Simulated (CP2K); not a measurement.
# GeSiH5 (SMILES [SiH2][GeH3]): GFN1-xTB

Aim: the energy change on altering one bond length of GeSiH5 at GFN1-xTB, from 2 runs. 

The calculation is run with CP2K 2026.2.

6 further runs of the same task are left out: 6 set aside as unsound or not needed. Runs told in other sessions of the task aren't counted.

**1. The structure to begin with**

The species is GeSiH5 (7 atoms), meant as a doublet with charge 0. As SMILES, `[SiH2][GeH3]`. Geometry: relaxed at PBE0-D4/def2-TZVP.

Bond lengths: Si1–Ge2 2.370 Å, Si1–H3 1.489 Å, Si1–H4 1.489 Å, Ge2–H5 1.537 Å, Ge2–H6 1.541 Å, Ge2–H7 1.537 Å. Angles: Si1–Ge2–H5 109.6°, Si1–Ge2–H6 112.0°, Si1–Ge2–H7 109.7°, Ge2–Si1–H3 113.4°, Ge2–Si1–H4 113.3°, H5–Ge2–H6 108.4°, H5–Ge2–H7 108.7°, H6–Ge2–H7 108.4°, H3–Si1–H4 109.6°.

**2. A single-point energy at GFN1-xTB**

Contents of calc.inp:

```
&GLOBAL
 PROJECT_NAME calc
 RUN_TYPE ENERGY
 PRINT_LEVEL MEDIUM
&END GLOBAL
&FORCE_EVAL
 METHOD Quickstep
 &DFT
  MULTIPLICITY 2
  UKS T
  &QS
   METHOD XTB
   EPS_DEFAULT 1.0E-10
   &XTB
    GFN_TYPE 1
    CHECK_ATOMIC_CHARGES F
   &END XTB
  &END QS
  &POISSON
   PERIODIC NONE
   POISSON_SOLVER ANALYTIC
  &END POISSON
  ! self-consistent field
  &SCF
   SCF_GUESS ATOMIC
   EPS_SCF 1.0E-06
   MAX_SCF 150
   ADDED_MOS 2
   &DIAGONALIZATION
    ALGORITHM STANDARD
   &END DIAGONALIZATION
   &MIXING
    METHOD BROYDEN_MIXING
    ALPHA 0.4
    NBUFFER 8
   &END MIXING
   &SMEAR ON
    METHOD FERMI_DIRAC
    ELECTRONIC_TEMPERATURE [K] 300
    FIXED_MAGNETIC_MOMENT 1.0
   &END SMEAR
  &END SCF
  ! extra output
  &PRINT
   &MOMENTS
    PERIODIC F
    REFERENCE COM
    MAX_MOMENT 1
   &END MOMENTS
   &MO ON
    ENERGIES T
    OCCUPATION_NUMBERS T
    NDIGITS 6
    &EACH
     QS_SCF 0
    &END EACH
    ADD_LAST NUMERIC
   &END MO
   &HIRSHFELD OFF
   &END HIRSHFELD
  &END PRINT
 &END DFT
 ! atoms, cell and kinds
 &SUBSYS
  ! box in angstrom
  &CELL
   ABC 15.2 15.7 14.6
   PERIODIC NONE
  &END CELL
  &COORD
   UNIT bohr
   Si    -0.1789571    -2.6902141    -0.3087812
   Ge     0.5455639     1.7285325    -0.1846262
   H      0.3273006    -3.9748499     2.1427605
   H     -2.7521971    -3.3725942    -1.2196292
   H      0.0701088     2.8669035    -2.8138022
   H     -1.1977084     3.0668365     1.7256979
   H      3.3011626     2.2470733     0.5720201
  &END COORD
  &TOPOLOGY
   &CENTER_COORDINATES
   &END CENTER_COORDINATES
  &END TOPOLOGY
 &END SUBSYS
&END FORCE_EVAL
```

Started as:

```sh
$ OMP_NUM_THREADS=1 cp2k.psmp calc.inp > calc.out
```

Standard output, shortened:

```text
CP2K| version string:                                       CP2K version 2026.2
[...]
 GLOBAL| Method name                                                        CP2K
[...]
 GLOBAL| Run type                                                         ENERGY
[...]
                             - Atoms:                                          7
[...]
                             - Spherical basis functions:                     28
[...]
 Number of electrons:                                                          7
[...]
 *** WARNING in qs_mo_occupation.F:754 :: Fermi-Dirac smearing includes ***
 *** the last MO => Add more MOs for proper smearing.                   ***
 *** WARNING in qs_mo_occupation.F:754 :: Fermi-Dirac smearing includes ***
 *** the last MO => Add more MOs for proper smearing.                   ***
[...]
     1 NoMix/Diag. 0.40E+00    0.0     0.59843223        -6.0384121299 -6.04E+00
[...]
 *** WARNING in qs_mo_occupation.F:754 :: Fermi-Dirac smearing includes ***
 *** the last MO => Add more MOs for proper smearing.                   ***
 *** WARNING in qs_mo_occupation.F:754 :: Fermi-Dirac smearing includes ***
 *** the last MO => Add more MOs for proper smearing.                   ***
[...]
 *** WARNING in qs_mo_occupation.F:754 :: Fermi-Dirac smearing includes ***
 *** the last MO => Add more MOs for proper smearing.                   ***
 *** WARNING in qs_mo_occupation.F:754 :: Fermi-Dirac smearing includes ***
 *** the last MO => Add more MOs for proper smearing.                   ***
[...]
    77 Broy./Diag. 0.40E+00    0.0     0.00000008        -6.1348387652 -7.79E-07
  *** SCF run converged in    77 steps ***
[...]
  Fermi energy:                                                -0.34204163152868
[...]
 TB_DIPOLE| Moment [Debye]         -0.05699364      -1.49057032      -0.21416651
 TB_DIPOLE| Derivative [a.u.]       0.00000000       0.00000000       0.00000000
[...]
 ENERGY| Total FORCE_EVAL ( QS ) energy [hartree]             -6.134838765224257
[...]
```

Wall time 1.1 s (1 thread of AMD EPYC 7B13 (Zen 3), shared host); peak memory 0.2 GiB.

**3. The distorted shape at the same level**

Contents of run.inp:

```
&GLOBAL
  PROJECT_NAME run
  RUN_TYPE ENERGY
  PRINT_LEVEL MEDIUM
&END GLOBAL

&FORCE_EVAL
  METHOD QUICKSTEP
  &DFT
    CHARGE 0
    MULTIPLICITY 2
    UKS T
    &QS
      METHOD XTB
      EPS_DEFAULT 1.0E-10
      &XTB
        GFN_TYPE 1
        CHECK_ATOMIC_CHARGES F
      &END XTB
    &END QS
    &POISSON
      PERIODIC NONE
      POISSON_SOLVER ANALYTIC
    &END POISSON
    &SCF
      SCF_GUESS ATOMIC
      EPS_SCF 1.0E-06
      MAX_SCF 150
      ADDED_MOS 2
      &DIAGONALIZATION
        ALGORITHM STANDARD
      &END DIAGONALIZATION
      &MIXING
        METHOD BROYDEN_MIXING
        ALPHA 0.4
        NBUFFER 8
      &END MIXING
      &SMEAR ON
        METHOD FERMI_DIRAC
        ELECTRONIC_TEMPERATURE [K] 300
        FIXED_MAGNETIC_MOMENT 1.0
      &END SMEAR
    &END SCF
    &PRINT
      &MOMENTS
        PERIODIC F
        REFERENCE COM
        MAX_MOMENT 1
      &END MOMENTS
      &MO ON
        ENERGIES T
        OCCUPATION_NUMBERS T
        NDIGITS 6
        &EACH
          QS_SCF 0
        &END EACH
        ADD_LAST NUMERIC
      &END MO
      &HIRSHFELD OFF
      &END HIRSHFELD
    &END PRINT
  &END DFT
  &SUBSYS
    &CELL
      ABC [angstrom] 15.2 15.8 14.8
      PERIODIC NONE
    &END CELL
    &COORD
      UNIT bohr
      Si    -0.2549089    -2.4974828    -0.6765805
      Ge     0.4696121     1.9212638    -0.5524255
      H      0.3273006    -3.9748499     2.1427605
      H     -2.8281490    -3.1798629    -1.5874285
      H     -0.0058430     3.0596348    -3.1816015
      H     -1.2736603     3.2595678     1.3578986
      H      3.2252107     2.4398046     0.2042208
    &END COORD
    &TOPOLOGY
      &CENTER_COORDINATES
      &END CENTER_COORDINATES
    &END TOPOLOGY
  &END SUBSYS
&END FORCE_EVAL
```

Started as:

```sh
$ OMP_NUM_THREADS=1 cp2k.psmp run.inp > run.out
```

Standard output, shortened:

```text
CP2K| version string:                                       CP2K version 2026.2
[...]
 GLOBAL| Method name                                                        CP2K
[...]
 GLOBAL| Run type                                                         ENERGY
[...]
                             - Atoms:                                          7
[...]
                             - Spherical basis functions:                     28
[...]
 Number of electrons:                                                          7
[...]
 *** WARNING in qs_mo_occupation.F:754 :: Fermi-Dirac smearing includes ***
 *** the last MO => Add more MOs for proper smearing.                   ***
 *** WARNING in qs_mo_occupation.F:754 :: Fermi-Dirac smearing includes ***
 *** the last MO => Add more MOs for proper smearing.                   ***
[...]
     1 NoMix/Diag. 0.40E+00    0.0     0.60231832        -6.0255566740 -6.03E+00
[...]
 *** WARNING in qs_mo_occupation.F:754 :: Fermi-Dirac smearing includes ***
 *** the last MO => Add more MOs for proper smearing.                   ***
 *** WARNING in qs_mo_occupation.F:754 :: Fermi-Dirac smearing includes ***
 *** the last MO => Add more MOs for proper smearing.                   ***
 *** WARNING in qs_mo_occupation.F:754 :: Fermi-Dirac smearing includes ***
 *** the last MO => Add more MOs for proper smearing.                   ***
 *** WARNING in qs_mo_occupation.F:754 :: Fermi-Dirac smearing includes ***
 *** the last MO => Add more MOs for proper smearing.                   ***
[...]
    54 Broy./Diag. 0.40E+00    0.0     0.00000013        -6.1240630412  1.39E-06
  *** SCF run converged in    54 steps ***
[...]
  Fermi energy:                                                -0.34280252589304
[...]
 TB_DIPOLE| Moment [Debye]         -0.12062393      -1.42395243      -0.42871637
 TB_DIPOLE| Derivative [a.u.]       0.00000000       0.00000000       0.00000000
[...]
 ENERGY| Total FORCE_EVAL ( QS ) energy [hartree]             -6.124063041238903
[...]
```

Run time: 1.1 s. Hardware: 1 thread of AMD EPYC 7B13 (Zen 3), shared host; peak memory 0.2 GiB.

**4. Outcome**

At GFN1-xTB:

```
                                                          quantity         value
                                         first shape: total energy   -6.13484 Eh
            first shape: dipole moment (from atomic charges alone)        1.51 D
                   first shape: HOMO energy (highest over α and β)      -9.75 eV
                    first shape: LUMO energy (lowest over α and β)      -9.75 eV
                                    first shape: dispersion energy  -4.76 kJ/mol
                                     distorted shape: total energy   -6.12406 Eh
        distorted shape: dipole moment (from atomic charges alone)        1.49 D
               distorted shape: HOMO energy (highest over α and β)      -9.72 eV
                distorted shape: LUMO energy (lowest over α and β)      -9.72 eV
                                distorted shape: dispersion energy  -4.81 kJ/mol
energy change with the Si1–H3 bond stretched from 1.489 to 1.712 Å      0.293 eV
```

With the Si1–H3 bond stretched from 1.489 to 1.712 Å the energy rises by 0.29 eV (28.3 kJ/mol). The first shape isn't relaxed at this level, so the change isn't measured from a minimum. The dipole (first shape) comes from point charges on the atoms alone, without atomic dipoles, so it is partial. HOMO and LUMO (first shape) coincide because both belong to a partly filled level; that is no closing of a gap. The dipole (distorted shape) comes from point charges on the atoms alone, without atomic dipoles, so it is partial. HOMO and LUMO (distorted shape) coincide because both belong to a partly filled level; that is no closing of a gap.
